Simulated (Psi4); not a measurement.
# SnH3 (SMILES [SnH3]): UPBE/def2-TZVP (core potential, sweep point 3)

What is the vertical ionisation energy of SnH3 at UPBE/def2-TZVP (core potential, sweep point 3)? 

Program for the calculation: Psi4 1.11.

4 further runs of the same task are left out: 4 set aside as unsound or not needed.

**1. The system as given**

The species is SnH3 (4 atoms), meant as a doublet with charge 0. As SMILES, `[SnH3]`. Geometry: relaxed at PBE0-D4/def2-TZVP.

Bond lengths: Sn1–H2 1.715 Å, Sn1–H3 1.715 Å, Sn1–H4 1.715 Å. Angles: H2–Sn1–H3 109.6°, H2–Sn1–H4 109.6°, H3–Sn1–H4 109.6°.

**2. The energy at UPBE/def2-TZVP (core potential, sweep point 3)**

Input file input.dat:

```
memory 1600 mb

molecule molecule1 {
  0 2
  Sn     0.280200    -0.211600    -0.271700
  H      1.055200     0.011000     1.241700
  H     -1.125000    -1.172200    -0.064000
  H     -0.154900     1.312500    -0.926300
  symmetry c1
}

set basis def2-TZVP
set reference uks
set puream true
set scf_type pk
set dft_radial_points 99
set dft_spherical_points 590
set d_convergence 0.0001
set e_convergence 0.0001
set maxiter 150

energy_value, wavefunction = energy('pbe', return_wfn=True)
print_variables()
```

The run is started by

```bash
psi4 -n 1 input.dat output.dat
```

output.dat:

```text
[...]
    !!!  WARNING: ECP capability is in beta. Please check occupations closely.  !!!
[...]
  Running in c1 symmetry.
[...]
  Nuclear repulsion =   20.933398960836097
[...]
  Multiplicity = 2
[...]
  Nalpha       = 13
  Nbeta        = 12
[...]
    Number of basis functions: 68
[...]
 WARNING: Atomic UHF is not converging! Try casting from a smaller basis or call Rob at CCMST.
   -------------------------
[...]
   @UKS iter   1:  -215.81989075528779   -9.53770e-01   9.68276e-03 DIIS/ADIIS
[...]
   @UKS iter   6:  -216.02694861569032   -9.08625e-06   3.68072e-06 DIIS
[...]
   @S^2 Observed:                7.512216025E-01
[...]
    Orbital Energies [Eh]
    ---------------------
    Alpha Occupied:
       1A     -4.893528     2A     -3.276794     3A     -3.271713
       4A     -3.271711     5A     -0.939168     6A     -0.939166
       7A     -0.938971     8A     -0.934210     9A     -0.934210
      10A     -0.468526    11A     -0.296377    12A     -0.296374
      13A     -0.188587
    Alpha Virtual:
      14A     -0.014600    15A     -0.002607    16A     -0.002604
      17A      0.074761    18A      0.074764    19A      0.078469
      20A      0.116369    21A      0.128549    22A      0.128550
      23A      0.228588    24A      0.269018    25A      0.269019
[...]
  @UKS Final Energy:  -216.02694861569032
   => Energetics <=
    Nuclear Repulsion Energy =             20.9333989608360973
    One-Electron Energy =                -419.5531736117714559
    Two-Electron Energy =                 201.6694741365822665
    DFT Exchange-Correlation Energy =     -19.0766481013372129
    Empirical Dispersion Energy =           0.0000000000000000
    VV10 Nonlocal Energy =                  0.0000000000000000
    Total Energy =                       -216.0269486156903156
[...]
 Multipole Moments:
 ------------------------------------------------------------------------------------
     Multipole            Electronic (a.u.)      Nuclear  (a.u.)        Total (a.u.)
 ------------------------------------------------------------------------------------
 L = 1.  Multiply by 2.5417464519 to convert [e a0] to [Debye]
 Dipole X            :          1.6680382           -1.6005023            0.0675358
 Dipole Y            :         -1.2311376            1.1810334           -0.0501042
 Dipole Z            :         -1.6701108            1.6023052           -0.0678056
 Magnitude           :                                                    0.1080237
[...]
```

It took 7.2 s on 1 thread of Intel Xeon Platinum 8488C (Sapphire Rapids), shared host; peak memory 0.66 GiB.

**3. The singlet cation at the same level**

Input file job.dat:

```
memory 1600 mb

molecule {
  1 1
  Sn     0.280200    -0.211600    -0.271700
  H      1.055200     0.011000     1.241700
  H     -1.125000    -1.172200    -0.064000
  H     -0.154900     1.312500    -0.926300
  symmetry c1
}

set basis def2-TZVP
set puream true
set scf_type pk
set dft_radial_points 99
set dft_spherical_points 590
set d_convergence 0.0001
set e_convergence 0.0001

E, wfn = energy('pbe', return_wfn=True)
print_variables()
```

The run is started by

```bash
psi4 job.dat job.out -n 1
```

job.out:

```text
[...]
    !!!  WARNING: ECP capability is in beta. Please check occupations closely.  !!!
[...]
  Running in c1 symmetry.
[...]
  Nuclear repulsion =   20.933398960836097
[...]
  Multiplicity = 1
[...]
  Nalpha       = 12
  Nbeta        = 12
[...]
    Number of basis functions: 68
[...]
 WARNING: Atomic UHF is not converging! Try casting from a smaller basis or call Rob at CCMST.
   -------------------------
[...]
   @RKS iter   1:  -215.61167338263277   -7.45552e-01   7.97640e-03 ADIIS/DIIS
[...]
   @RKS iter   5:  -215.72105802613581   -9.08874e-05   3.21434e-05 DIIS
[...]
    Orbital Energies [Eh]
    ---------------------
    Doubly Occupied:
       1A     -5.182869     2A     -3.573865     3A     -3.556942
       4A     -3.556940     5A     -1.232223     6A     -1.228697
       7A     -1.228695     8A     -1.216029     9A     -1.216028
      10A     -0.721115    11A     -0.535321    12A     -0.535320
[...]
  @RKS Final Energy:  -215.72105802613581
   => Energetics <=
    Nuclear Repulsion Energy =             20.9333989608360973
    One-Electron Energy =                -412.6110804584136531
    Two-Electron Energy =                 194.7829854034373511
    DFT Exchange-Correlation Energy =     -18.8263619319955957
    Empirical Dispersion Energy =           0.0000000000000000
    VV10 Nonlocal Energy =                  0.0000000000000000
    Total Energy =                       -215.7210580261358075
[...]
 Multipole Moments:
 ------------------------------------------------------------------------------------
     Multipole            Electronic (a.u.)      Nuclear  (a.u.)        Total (a.u.)
 ------------------------------------------------------------------------------------
 L = 1.  Multiply by 2.5417464519 to convert [e a0] to [Debye]
 Dipole X            :          1.7872186           -1.6005023            0.1867162
 Dipole Y            :         -1.3187825            1.1810334           -0.1377491
 Dipole Z            :         -1.7892039            1.6023052           -0.1868987
 Magnitude           :                                                    0.2979411
[...]
```

Run time: 5.1 s. Hardware: 1 thread of Intel Xeon Platinum 8488C (Sapphire Rapids), shared host; peak memory 0.66 GiB.

**4. Results**

At UPBE/def2-TZVP (core potential, sweep point 3):

| quantity | value |
| --- | --- |
| doublet SnH3: total energy | -216.02695 Eh |
| doublet SnH3: dipole moment | 0.27 D |
| doublet SnH3: HOMO energy (highest over α and β) | -5.13 eV |
| doublet SnH3: LUMO energy (lowest over α and β) | -3.96 eV |
| doublet SnH3: ⟨S²⟩ | 0.751 |
| singlet cation: total energy | -215.72106 Eh |
| singlet cation: HOMO energy | -14.57 eV |
| singlet cation: LUMO energy | -11.49 eV |
| singlet cation: HOMO–LUMO gap | 3.07 eV |
| vertical ionisation energy (to the singlet cation) | 8.324 eV |

What this shows: Removing an electron at fixed nuclei costs 8.32 eV (803 kJ/mol). Only the singlet of the ionised species was computed; a triplet could lie lower.
